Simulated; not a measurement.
**C6H5NO3: a ladder of functionals and wavefunction methods**

How much do the methods differ for C6H5NO3? The plan is to run it at one geometry with functionals of several rungs and with coupled cluster, and see how far each lands from CCSD(T) at the basis-set limit for the atomisation energy.

Computed with an electronic-structure code, Gaussian basis. Level: functionals in def2-TZVPP, the program's frozen cores in correlated methods.

The runs, in order: LDA (SPW92), PBE-D4, revPBE-D4, BLYP-D4, r2SCAN-D4, B97M-V, PBE0-D4, B3LYP-D4, r2SCANh-D4, r2SCAN0-D4, HSE06-D4, BHLYP-D4, CAM-B3LYP-D4, LC-ωPBE, ωB97X-V, ωB97M-V, B2PLYP, PBE-QIDH; CCSD(T)/def2-SVP; CCSD(T)/def2-TZVPP; MP2/def2-QZVPP; extrapolation to the limit; RPA on PBE.

1 further run of the same task is left out (it didn't finish).

### Step 1. The relaxed structure

The geometry comes from an earlier relaxation with PBE0-D4 in a triple-zeta def2 set; it is a stationary point, not always the lowest conformer.

SMILES `O=[N+]([O-])c1ccccc1O`, 15 atoms, charge 0, spin multiplicity 1.

Atoms are counted from 1 here; the program's logs count them from 0.

Bond lengths: O1–N2 1.215 Å, N2–O3 1.209 Å, N2–C4 1.460 Å, C4–C5 1.387 Å, C4–C9 1.399 Å, C5–C6 1.380 Å, C5–H11 1.082 Å, C6–C7 1.389 Å, C6–H12 1.082 Å, C7–C8 1.381 Å, C7–H13 1.084 Å, C8–C9 1.394 Å, C8–H14 1.086 Å, C9–O10 1.340 Å, O10–H15 0.962 Å. Angles: O1–N2–O3 125.1°, O1–N2–C4 116.9°, O3–N2–C4 118.0°, N2–C4–C5 117.2°, N2–C4–C9 121.8°, C5–C4–C9 121.1°, C4–C5–C6 120.5°, C4–C5–H11 117.8°, C6–C5–H11 121.6°, C5–C6–C7 119.0°, C5–C6–H12 120.2°, C7–C6–H12 120.7°, C6–C7–C8 120.5°, C6–C7–H13 120.2°, C8–C7–H13 119.3°, C7–C8–C9 121.2°, C7–C8–H14 120.1°, C9–C8–H14 118.6° and more.

### Step 2. LDA

This LDA is Slater exchange with PW92 correlation.

Contents of in.yaml:

```yaml
crystal:
  periodic: [false, false, false]
  atoms:
    - {symbol: O, position_ang: [0.582511, -2.846083, 1.115163]}
    - {symbol: N, position_ang: [1.132935, -1.955823, 0.498584]}
    - {symbol: O, position_ang: [2.277484, -1.984666, 0.108872]}
    - {symbol: C, position_ang: [0.331499, -0.776384, 0.186141]}
    - {symbol: C, position_ang: [-1.038729, -0.954111, 0.069282]}
    - {symbol: C, position_ang: [-1.858430, 0.107855, -0.252916]}
    - {symbol: C, position_ang: [-1.294377, 1.363487, -0.436677]}
    - {symbol: C, position_ang: [0.067516, 1.547604, -0.300639]}
    - {symbol: C, position_ang: [0.913470, 0.483331, 0.008786]}
    - {symbol: O, position_ang: [2.232281, 0.659709, 0.169970]}
    - {symbol: H, position_ang: [-1.435188, -1.946757, 0.236287]}
    - {symbol: H, position_ang: [-2.925433, -0.039819, -0.357466]}
    - {symbol: H, position_ang: [-1.921517, 2.211755, -0.684977]}
    - {symbol: H, position_ang: [0.500245, 2.534777, -0.432804]}
    - {symbol: H, position_ang: [2.435734, 1.595123, 0.072384]}
basis:
  gaussian: {orbitals: def2-TZVPP}
hamiltonian: {xc: lda}
output: {orbitals: {seedname: orbitals}}
```

The run is started by

```
> dft run in.yaml --threads 2 --pin off --events-out ev --progress --plain --max-ram 32768MiB --backend cuda --devices 0, --max-vram 18GiB
```

The runs that follow: PBE-D4 (GGA); revPBE-D4 (GGA); BLYP-D4 (GGA); r2SCAN-D4 (meta-GGA); B97M-V (meta-GGA); B3LYP-D4 (hybrid); r2SCANh-D4 (hybrid); r2SCAN0-D4 (hybrid); HSE06-D4 (hybrid); BHLYP-D4 (hybrid); CAM-B3LYP-D4 (range-separated); LC-ωPBE (range-separated); ωB97X-V (range-separated); ωB97M-V (range-separated); B2PLYP (double hybrid); PBE-QIDH (double hybrid); CCSD(T) in def2-SVP; CCSD(T) in def2-TZVPP; MP2 in def2-QZVPP; RPA on PBE orbitals.

Before running them: what should the planned runs give, taken together? Wanted: atomisation energy, CCSD(T)/CBS; farthest beyond LDA; mean size of error, GGA; mean size of error, meta-GGA; mean size of error, hybrid; mean size of error, range-separated; mean size of error, double hybrid; gap, smallest and largest; T1 diagnostic.

As calculated:

| quantity | value |
| --- | --- |
| atomisation energy, CCSD(T)/CBS | 6884.7 kJ/mol |
| functionals within 34.4 kJ/mol (0.5 %) | r2SCANh-D4, B2PLYP, PBE-QIDH |
| farthest beyond LDA | PBE-D4 (+449.7 kJ/mol) |
| mean size of error, GGA | 269.9 kJ/mol |
| mean size of error, meta-GGA | 97.4 kJ/mol |
| mean size of error, hybrid | 142.9 kJ/mol |
| mean size of error, range-separated | 58.0 kJ/mol |
| mean size of error, double hybrid | 22.6 kJ/mol |
| gap, smallest and largest | 3.14 eV (LDA (SPW92)), 9.78 eV (LC-ωPBE) |
| T1 diagnostic | 0.0161 |
| triples share of the correlation energy | 5.0 % |

LDA overbinds by 1468.8 kJ/mol (21 %). PBE-D4 is off by +449.7 kJ/mol. Double hybrids carry the basis error of their MP2 part in triple zeta, and no dispersion term here, so their miss is partly the set-up's. By mean error the best rung here is double hybrid (22.6 kJ/mol) and the worst beyond LDA is GGA (269.9 kJ/mol). Misses under about 34.4 kJ/mol are within the doubt on the reference itself, which lacks core-valence correlation, relativity and higher excitations. Hartree-Fock recovers 66 % of the binding; the rest is correlation. CCSD(T) in def2-SVP is off by -327.5 kJ/mol, worse than the median functional, from the basis alone. Orbital gaps span 3.1 to 9.8 eV; exact exchange widens them. The restricted reference is unstable towards a spin-broken one.

Time and hardware: 22 of the runs behind this (inputs of 15 atoms) took 9 to 44 s of wall time each (median 20 s), on one NVIDIA H100 GPU, with 2 threads of AMD EPYC 7R13. Among them: BHLYP-D4/def2-TZVPP single point, 11 s; revPBE-D4/def2-TZVPP single point, 12 s; r2SCAN0-D4/def2-TZVPP single point, 19 s; MP2/def2-QZVPP single point, 22 s; CAM-B3LYP-D4/def2-TZVPP single point, 24 s; CCSD(T)/def2-TZVPP single point, 44 s. Each time covers all that its run computed. The hosts and some GPUs were shared, and the program was a development build.
